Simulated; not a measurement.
# InAs (InAs (110), 3 layers): how the settings move a single-point run

Aim: see which settings change the result for InAs (InAs (110), 3 layers), by how much, and at what cost.

Method: reference: DFT, PBE, all-electron LAPW, non-relativistic.

### Step 1. The system as given

The structure is orthorhombic, space group Pmm2 (No. 25). Conventional cell: a = 4.375 Å, b = 20.375 Å, c = 6.187 Å, α = 90.00°, β = 90.00°, γ = 90.00°. Around In (site symmetry m) lie 3 As at 2.65 to 2.68 Å. As (site symmetry m) is surrounded by 3 In at 2.65 to 2.73 Å. In (site symmetry mm2) has 4 As at 2.72 to 2.73 Å as nearest neighbours. Around As (site symmetry mm2) lie 4 In at 2.68 to 2.72 Å.

As a file:

```cif
data_structure
_symmetry_space_group_name_H-M 'P 1'
_symmetry_Int_Tables_number 1
_cell_length_a 4.3748
_cell_length_b 6.1870
_cell_length_c 20.3748
_cell_angle_alpha 90.000
_cell_angle_beta 90.000
_cell_angle_gamma 90.000
_cell_volume 551.48
loop_
_atom_site_label
_atom_site_type_symbol
_atom_site_fract_x
_atom_site_fract_y
_atom_site_fract_z
_atom_site_occupancy
In1 In 0.25000 0.08904 0.41183 1
As1 As 0.75000 0.86962 0.38044 1
In2 In 0.75000 0.67139 0.50000 1
As2 As 0.25000 0.41131 0.50000 1
In3 In 0.25000 0.08903 0.58818 1
As3 As 0.75000 0.86961 0.61955 1
```

### Step 2. Baseline

The input, input.yaml:

```yaml
crystal:
  lattice:
    - [4.3748353786, 0.0, 0.0]
    - [0.0, 6.1869515256, 0.0]
    - [0.0, 0.0, 20.3748]
  atoms:
    - { symbol: In, position: [0.25, 0.0890378777, 0.4118285169] }
    - { symbol: As, position: [0.75, 0.8696199484, 0.3804418718] }
    - { symbol: In, position: [0.75, 0.6713863124, 0.4999959551] }
    - { symbol: As, position: [0.25, 0.4113088094, 0.5000038223] }
    - { symbol: In, position: [0.25, 0.0890345634, 0.5881757522] }
    - { symbol: As, position: [0.75, 0.8696124887, 0.6195540817] }
kpoints:
  mp_grid: { grid: [6, 4, 1] }
scf:
  occupations: { method: fermi_dirac, width: 0.02 }
hamiltonian:
  xc: pbe
  pseudopotentials:
    kind: all_electron
    lapw: { basis_error: 0.001 }
    relativity: none
output:
  forces: true
  stress: true
  eigenvalues: true
efield:
  axis: 3
  amplitude: 0
  dipole_correction: true
```

Launch:

```
dft run input.yaml --threads 2 --pin off --max-ram 4096MiB --backend cpu --events-out ev --progress --plain --runs-dir out
```

From the output:

```text
[...]
Basis set: ecut = 272.44319328939235 eV, 5641 PW (Γ), exchange–correlation at level 2
[...]
k-points: 12 of 24 (time reversal used)
[...]
SCF iter   1: F=—  HF=-651265.208611 eV  |F-HF|=—  |Δ(HF+E_count)|=         —  Δρ=1.72e-2  dr2=4.31e0  ethr=3.26e-3  p=0.000 e·Å  D=2.27e-9 V/Å  ΔV_dip=-0.00 eV  dr2_dipole=3.26e-10  V_vac-E_F(+/−)=5.78/5.78 eV  ⟨swp⟩=2.5  Hψ=6020  notcnv=0
[...]
preconditioner: auto → Resta (q_TF=auto, 2.150 Å⁻¹)  ε∞=1.6  [insulator: Δε(μ)=1.395 eV  Ē_g=14.496 eV  σ=0.020 eV  W_gap=1.00  n_scr=106 (ndim 8)  ℏωp=11.6 eV  f_vac=0.644  D(μ)=0.00/eV (n_scr^D=0)  ε∞_Penn≈1.6  vacuum switching on, ρ_ref=1.5e-2 e/Å³]
[...]
SCF iter   2: F=—  HF=-651263.973264 eV  |F-HF|=—  |Δ(HF+E_count)|=    1.24e0  Δρ=5.73e-3  dr2=3.29e-1  ethr=2.49e-4  p=-0.000 e·Å  D=-3.45e-6 V/Å  ΔV_dip=0.00 eV  dr2_dipole=2.83e-9  V_vac-E_F(+/−)=5.27/5.27 eV  ⟨swp⟩=2.1  Hψ=5103  notcnv=0
[...]
SCF iter  10: F=—  HF=-651263.900548 eV  |F-HF|=—  |Δ(HF+E_count)|=   3.55e-7  Δρ=4.46e-6  dr2=4.93e-7  ethr=4.84e-9  p=-0.000 e·Å  D=-3.41e-5 V/Å  ΔV_dip=0.00 eV  dr2_dipole=1.63e-7  V_vac-E_F(+/−)=4.78/4.78 eV  ⟨swp⟩=3.0  Hψ=2713  notcnv=0
SCF iter  11: F=-651263.900548 eV  HF=-651263.900548 eV  |F-HF|=9.31e-9  |Δ(HF+E_count)|=   1.35e-7  Δρ=1.07e-6  dr2=2.11e-8  ethr=3.74e-10  p=-0.000 e·Å  D=-4.04e-6 V/Å  ΔV_dip=0.00 eV  dr2_dipole=2.98e-9  V_vac-E_F(+/−)=4.78/4.78 eV  ⟨swp⟩=3.0  Hψ=2745  notc
[...]
SCF converged after 11 iterations
Free energy (F): -651263.900548 eV
[...]
E sigma→0 (E₀):  -651263.900548 eV
[...]
Fermi energy:    -0.349612 eV
Dipole field:    D = -0.000004 V/Å  (p = -0.000012 e·Å, saw-weighted, corrected)
[...]
  P = ⅓ Tr σ = -0.1896 GPa (-1.896 kbar)
[...]
```

It took 85 s on 2 threads of Intel Xeon 6975P-C (Granite Rapids), shared host; peak memory 1.2 GiB.

### Step 3. Changed: lower_state_search standard

input.yaml: that of step 2 with these lines changed.

```diff
@@ -16,2 +16,3 @@
   occupations: { method: fermi_dirac, width: 0.02 }
+  lower_state_search: standard
 hamiltonian:
```

Launch:

```
dft run input.yaml --threads 2 --pin off --max-ram 4096MiB --backend cpu --events-out ev --progress --plain --runs-dir out
```

Standard output:

```text
LAPW: plane waves up to 8.456 Å⁻¹, error target 1.0e-3 eV per atom; As in spheres of 1.283 Å, 23 of its electrons in bands, Dirac shells []; In in spheres of 1.370 Å, 21 of its electrons in bands, Dirac shells []
Engine: dft
Pseudopotentials: kind: all_electron
Pseudopotential: In, LAPW, valence charge 21, Schrödinger's equation, point nucleus
Pseudopotential: As, LAPW, valence charge 23, Schrödinger's equation, point nucleus
Functional definition: PBE
  parameter kappa = 0.804
  parameter beta = 0.06672455060314922
  exchange = pbe_x(kappa = kappa, mu = beta*pi^2/3)
  correlation = pbe_c(beta = beta)
Crystal: 6 atoms, lattice volume = 551.483 Å³
Basis set: ecut = 272.44319328939235 eV, 5641 PW (Γ), exchange–correlation at level 2
Bands: 80, of which v1, the nominal top of the filled ones, is band 66 counted from 1 (65 counted from 0)
Symmetry: 2 space group operations
Space group: Pm (ITA 6), of the structure as read, at distance tolerance 8.2e-5 Å
k-points: 12 of 24 (time reversal used)
Non-local potential: In, projectors of the file, none
Non-local potential: As, projectors of the file, none
Initial density: superposition of atomic densities (neutral atoms: chi_scale 0, normalization atom)
Initial wavefunctions: plane waves of lowest kinetic energy (no species holds an atomic orbital)
Functional: x = pbe(κ = 0.804, μ = 0.2195149727645171), c = pbe(β = 0.06672455060314922)
iter 1 solved again at ethr=3.26e-3 eV; its pass at ethr=1.00e-1 eV (dr2=4.30e0 eV) is discarded
SCF iter   1: F=—  HF=-651265.208611 eV  |F-HF|=—  |Δ(HF+E_count)|=         —  Δρ=1.72e-2  dr2=4.31e0  ethr=3.26e-3  p=0.000 e·Å  D=2.27e-9 V/Å  ΔV_dip=-0.00 eV  dr2_dipole=3.26e-10  V_vac-E_F(+/−)=5.78/5.78 eV  ⟨swp⟩=2.5  Hψ=6020  notcnv=0
efield: sawtooth ramp at fractional position 0.9500 (placed from the atoms, in the widest stretch of the axis that holds none; the zero of the levels goes with the place), width 0.1000; the density the first Hamiltonian is built on has a dipole p = 0.000 e·Å; the dipole correction subtracts the counter field D = 2.39e-9 V/Å, which shifts the + side's vacuum level by -0.00 eV against the − side's; the planar-averaged density in the ramp window peaks in size at 1.4e-6 e/Å³
preconditioner: auto → Resta (q_TF=auto, 2.150 Å⁻¹)  ε∞=1.6  [insulator: Δε(μ)=1.395 eV  Ē_g=14.496 eV  σ=0.020 eV  W_gap=1.00  n_scr=106 (ndim 8)  ℏωp=11.6 eV  f_vac=0.644  D(μ)=0.00/eV (n_scr^D=0)  ε∞_Penn≈1.6  vacuum switching on, ρ_ref=1.5e-2 e/Å³]
iter 2 solved again at ethr=2.49e-4 eV; its pass at ethr=3.26e-3 eV (dr2=3.29e-1 eV) is discarded
SCF iter   2: F=—  HF=-651263.973264 eV  |F-HF|=—  |Δ(HF+E_count)|=    1.24e0  Δρ=5.73e-3  dr2=3.29e-1  ethr=2.49e-4  p=-0.000 e·Å  D=-3.45e-6 V/Å  ΔV_dip=0.00 eV  dr2_dipole=2.83e-9  V_vac-E_F(+/−)=5.27/5.27 eV  ⟨swp⟩=2.1  Hψ=5103  notcnv=0
SCF iter   3: F=—  HF=-651263.909728 eV  |F-HF|=—  |Δ(HF+E_count)|=   6.35e-2  Δρ=3.10e-3  dr2=1.03e-1  ethr=2.49e-4  p=0.000 e·Å  D=1.09e-5 V/Å  ΔV_dip=-0.00 eV  dr2_dipole=1.26e-8  V_vac-E_F(+/−)=4.88/4.88 eV  ⟨swp⟩=3.2  Hψ=3076  notcnv=0
SCF iter   4: F=—  HF=-651263.905621 eV  |F-HF|=—  |Δ(HF+E_count)|=         —  Δρ=1.26e-3  dr2=3.62e-2  ethr=7.81e-5  p=-0.000 e·Å  D=-2.73e-5 V/Å  ΔV_dip=0.00 eV  dr2_dipole=1.02e-7  V_vac-E_F(+/−)=4.91/4.91 eV  ⟨swp⟩=3.0  Hψ=3034  notcnv=0
the basis was enlarged: its passes take 1.1 MiB over the memory plan, 2 of 2 planned eigensolver slots
SCF iter   5: F=—  HF=-651263.900378 eV  |F-HF|=—  |Δ(HF+E_count)|=   5.24e-3  Δρ=3.61e-4  dr2=1.78e-3  ethr=2.74e-5  p=0.000 e·Å  D=4.29e-5 V/Å  ΔV_dip=-0.00 eV  dr2_dipole=2.27e-7  V_vac-E_F(+/−)=4.77/4.77 eV  ⟨swp⟩=3.1  Hψ=2976  notcnv=0
SCF iter   6: F=—  HF=-651263.900443 eV  |F-HF|=—  |Δ(HF+E_count)|=   6.50e-5  Δρ=1.10e-4  dr2=8.26e-5  ethr=1.35e-6  p=-0.000 e·Å  D=-8.04e-5 V/Å  ΔV_dip=0.00 eV  dr2_dipole=8.48e-7  V_vac-E_F(+/−)=4.79/4.78 eV  ⟨swp⟩=3.0  Hψ=2738  notcnv=0
SCF iter   7: F=—  HF=-651263.900542 eV  |F-HF|=—  |Δ(HF+E_count)|=   9.92e-5  Δρ=3.86e-5  dr2=3.63e-5  ethr=6.26e-8  p=0.001 e·Å  D=3.10e-4 V/Å  ΔV_dip=-0.01 eV  dr2_dipole=1.23e-5  V_vac-E_F(+/−)=4.78/4.79 eV  ⟨swp⟩=3.0  Hψ=2791  notcnv=0
SCF iter   8: F=—  HF=-651263.900552 eV  |F-HF|=—  |Δ(HF+E_count)|=   9.63e-6  Δρ=3.01e-5  dr2=5.09e-5  ethr=2.75e-8  p=-0.001 e·Å  D=-3.99e-4 V/Å  ΔV_dip=0.01 eV  dr2_dipole=2.05e-5  V_vac-E_F(+/−)=4.79/4.78 eV  ⟨swp⟩=3.0  Hψ=2746  notcnv=0
SCF iter   9: F=—  HF=-651263.900548 eV  |F-HF|=—  |Δ(HF+E_count)|=   4.01e-6  Δρ=1.35e-5  dr2=6.38e-6  ethr=2.75e-8  p=-0.000 e·Å  D=-1.35e-4 V/Å  ΔV_dip=0.00 eV  dr2_dipole=2.38e-6  V_vac-E_F(+/−)=4.79/4.78 eV  ⟨swp⟩=3.0  Hψ=2665  notcnv=0
SCF iter  10: F=—  HF=-651263.900548 eV  |F-HF|=—  |Δ(HF+E_count)|=   3.55e-7  Δρ=4.46e-6  dr2=4.93e-7  ethr=4.84e-9  p=-0.000 e·Å  D=-3.41e-5 V/Å  ΔV_dip=0.00 eV  dr2_dipole=1.63e-7  V_vac-E_F(+/−)=4.78/4.78 eV  ⟨swp⟩=3.0  Hψ=2713  notcnv=0
SCF iter  11: F=-651263.900548 eV  HF=-651263.900548 eV  |F-HF|=9.31e-9  |Δ(HF+E_count)|=   1.35e-7  Δρ=1.07e-6  dr2=2.11e-8  ethr=3.74e-10  p=-0.000 e·Å  D=-4.04e-6 V/Å  ΔV_dip=0.00 eV  dr2_dipole=2.98e-9  V_vac-E_F(+/−)=4.78/4.78 eV  ⟨swp⟩=3.0  Hψ=2745  notcnv=0
SCF 1 converged in 11 iterations: F = -651263.900548 eV  dr2 = 2.11e-8
SCF converged after 11 iterations
Free energy (F): -651263.900548 eV
Harris-Foulkes:  -651263.900548 eV  (|F-HF|=9.31e-9)
Internal energy: -651263.900548 eV  (E = F + TS)
E sigma→0 (E₀):  -651263.900548 eV
Entropy (-TS):   -0.000000 eV (-0.000 meV/atom)
Fermi energy:    -0.349612 eV
Dipole field:    D = -0.000004 V/Å  (p = -0.000012 e·Å, saw-weighted, corrected)
Work function:   Φ+ = 4.7843 eV   Φ− = 4.7842 eV
Levels:          The Fermi level and band energies are counted from a zero that moves with the ramp; work functions are not
--- Per-component energies (eV) ---
  E_band       = -6962.199186
  E_kinetic    = 650954.627932
  E_xc         = -19475.506652
  E_efield     = 0.000000  (sawtooth field / dipole correction)
  E_electrostatic = -1282743.021828  (all electrons and nuclei)
  E_smearing   = -0.000000  (= −TS)
  E_closure    = 0.000000  (closes the sum)
  E_atoms      = -651241.319582  (free atoms, spherical and without spin; not in F)
  Σ components = -651263.900548   (vs F -651263.900548, Δ=0.00e0)
  Basis errors (estimates in eV, not in F): energy 4.8e-4 per atom: plane waves 4.4e-4 (2.6e-4 summed), levels above the bands 2.2e-131, relativity 0.0e0, radial functions 3.9e-5, core shells 2.2e-7; eigenvalues (radial functions only) 8.6e-7; not estimated: angular momenta, meshes, grids; target (lapw.basis_error) 1.0e-3; muffin-tin radii As 1.283 Å, In 1.370 Å
--- Forces (eV/Å), atoms counted from 1 ---
  atom   1  In     0.00000000     0.02041863    -0.02303639
  atom   2  As     0.00000000    -0.01453658    -0.08501680
  atom   3  In     0.00000000    -0.03352876     0.00019706
  atom   4  As     0.00000000     0.02196163    -0.00024020
  atom   5  In     0.00000000     0.02045423     0.02300862
  atom   6  As     0.00000000    -0.01476336     0.08505516
  max |Σ_I F_I| component: 3.26e-5 eV/Å
--- Stress (GPa, compression-positive) ---
       -0.406238      -0.000000      -0.000000
       -0.000000      -0.308072      -0.000159
       -0.000000      -0.000159       0.145548
  P = ⅓ Tr σ = -0.1896 GPa (-1.896 kbar)
--- Band table (eV; the first three rows and the last of 12) ---
  k-point 0: bands = ["-178.6177", "-178.2379", "-178.2378", "-126.9779", "-126.9588", "-126.9401", "-126.5945", "-126.5943", "-126.5851", "-126.5850", "-126.5557", "-126.5555", "-106.9033", "-106.9032", "-106.6541", "-72.3865", "-72.3860", "-72.2230", "-72.2227", "-72.1899", "-72.1898", "-72.0414", "-72.0190", "-71.9926", "-36.4491", "-36.4469", "-36.4350", "-36.4136", "-36.4109", "-36.0717", "-36.0715", "-36.0651", "-36.0650", "-36.0465", "-36.0464", "-36.0320", "-36.0318", "-36.0267", "-36.0265", "-16.0722", "-16.0264", "-16.0151", "-15.9364", "-15.9362", "-15.9194", "-15.8972", "-15.8769", "-15.8629", "-15.8587", "-15.7538", "-15.7182", "-15.6744", "-15.6537", "-15.6464", "-11.0153", "-10.0281", "-9.7067", "-5.1940", "-3.8149", "-3.6488", "-2.4851", "-2.2014", "-1.3748", "-1.2800", "-1.1540", "-0.6005", "0.5192", "1.2231", "1.7977", "2.1935", "2.9981", "3.4384", "3.6720", "3.9914", "4.2725", "4.3548", "4.4735", "5.2768", "5.5978", "5.6714"]
  k-point 1: bands = ["-178.6177", "-178.2379", "-178.2378", "-126.9779", "-126.9588", "-126.9401", "-126.5945", "-126.5943", "-126.5851", "-126.5850", "-126.5557", "-126.5555", "-106.9033", "-106.9032", "-106.6541", "-72.3865", "-72.3860", "-72.2230", "-72.2227", "-72.1899", "-72.1898", "-72.0414", "-72.0190", "-71.9926", "-36.4491", "-36.4469", "-36.4350", "-36.4136", "-36.4109", "-36.0717", "-36.0715", "-36.0651", "-36.0650", "-36.0465", "-36.0464", "-36.0320", "-36.0318", "-36.0267", "-36.0265", "-16.0745", "-16.0268", "-16.0149", "-15.9364", "-15.9361", "-15.9197", "-15.8935", "-15.8759", "-15.8616", "-15.8589", "-15.7564", "-15.7197", "-15.6751", "-15.6526", "-15.6458", "-10.8666", "-10.0134", "-9.9329", "-5.2319", "-4.1355", "-3.4106", "-2.1109", "-2.0154", "-1.4983", "-1.2651", "-1.0171", "-0.8993", "0.9497", "1.2103", "1.4320", "2.2669", "2.9163", "3.0853", "4.0141", "4.1721", "4.2400", "4.5803", "4.6485", "5.3481", "5.4824", "5.6108"]
  k-point 2: bands = ["-178.6177", "-178.2379", "-178.2378", "-126.9779", "-126.9588", "-126.9401", "-126.5945", "-126.5943", "-126.5851", "-126.5850", "-126.5557", "-126.5555", "-106.9033", "-106.9032", "-106.6541", "-72.3865", "-72.3860", "-72.2230", "-72.2227", "-72.1899", "-72.1898", "-72.0414", "-72.0190", "-71.9926", "-36.4491", "-36.4469", "-36.4350", "-36.4136", "-36.4109", "-36.0717", "-36.0715", "-36.0651", "-36.0650", "-36.0465", "-36.0464", "-36.0320", "-36.0318", "-36.0267", "-36.0265", "-16.0768", "-16.0271", "-16.0147", "-15.9367", "-15.9359", "-15.9200", "-15.8899", "-15.8750", "-15.8602", "-15.8591", "-15.7592", "-15.7212", "-15.6760", "-15.6516", "-15.6453", "-10.5681", "-10.3055", "-9.9985", "-5.2433", "-4.3666", "-3.2845", "-1.8099", "-1.5664", "-1.4537", "-1.3604", "-1.2500", "-0.9066", "0.6857", "1.1939", "1.6838", "2.4742", "2.8573", "2.9797", "3.8751", "4.0557", "4.4220", "4.8486", "5.0255", "5.0813", "5.0994", "5.4944"]
  k-point 11: bands = ["-178.6177", "-178.2379", "-178.2378", "-126.9779", "-126.9588", "-126.9401", "-126.5945", "-126.5943", "-126.5851", "-126.5850", "-126.5557", "-126.5555", "-106.9033", "-106.9032", "-106.6541", "-72.3865", "-72.3860", "-72.2230", "-72.2227", "-72.1900", "-72.1899", "-72.0414", "-72.0190", "-71.9925", "-36.4491", "-36.4469", "-36.4351", "-36.4134", "-36.4109", "-36.0714", "-36.0713", "-36.0652", "-36.0651", "-36.0467", "-36.0465", "-36.0320", "-36.0318", "-36.0266", "-36.0265", "-16.0558", "-16.0079", "-16.0068", "-15.9529", "-15.9521", "-15.9324", "-15.9179", "-15.8918", "-15.8598", "-15.8163", "-15.7622", "-15.7097", "-15.6670", "-15.6578", "-15.6479", "-10.0896", "-9.6546", "-9.4365", "-5.8359", "-5.1097", "-4.9772", "-2.5956", "-2.5898", "-2.5710", "-2.0559", "-1.0666", "-1.0439", "0.3928", "1.9290", "2.2703", "2.4257", "2.9629", "3.9789", "4.2235", "4.5570", "5.2866", "5.3668", "5.9735", "6.2239", "6.2395", "6.4295"]
```

Wall time 1.8 min (2 threads of Intel Xeon 6975P-C (Granite Rapids), shared host); peak memory 1.2 GiB.

The changed input (search for lower states) leaves the energy the same to the digits printed.

### Step 4. Side by side

```
                           run     ending  energy change  gap (eV)  force (eV/Å)  cycles     time
                     reference  converged              0      0.50          0.09      11     85 s
1: lower_state_search standard  converged   0.0 meV/atom      0.50          0.09      11  1.8 min
```

Residual by cycle in the longest SCF loop of each run; runs are numbered as in the table. The quantity is the density residual dr2, in eV.

```
cycle  reference    run 1
    1       4.31     4.31
    2      0.329    0.329
    3      0.103    0.103
    4     0.0362   0.0362
    5    0.00178  0.00178
    6     8.3e-5   8.3e-5
    7     3.6e-5   3.6e-5
    8     5.1e-5   5.1e-5
    9     6.4e-6   6.4e-6
   10     4.9e-7   4.9e-7
   11     2.1e-8   2.1e-8
```

What this shows: The changed input (search for lower states) leaves the energy the same to the digits printed.
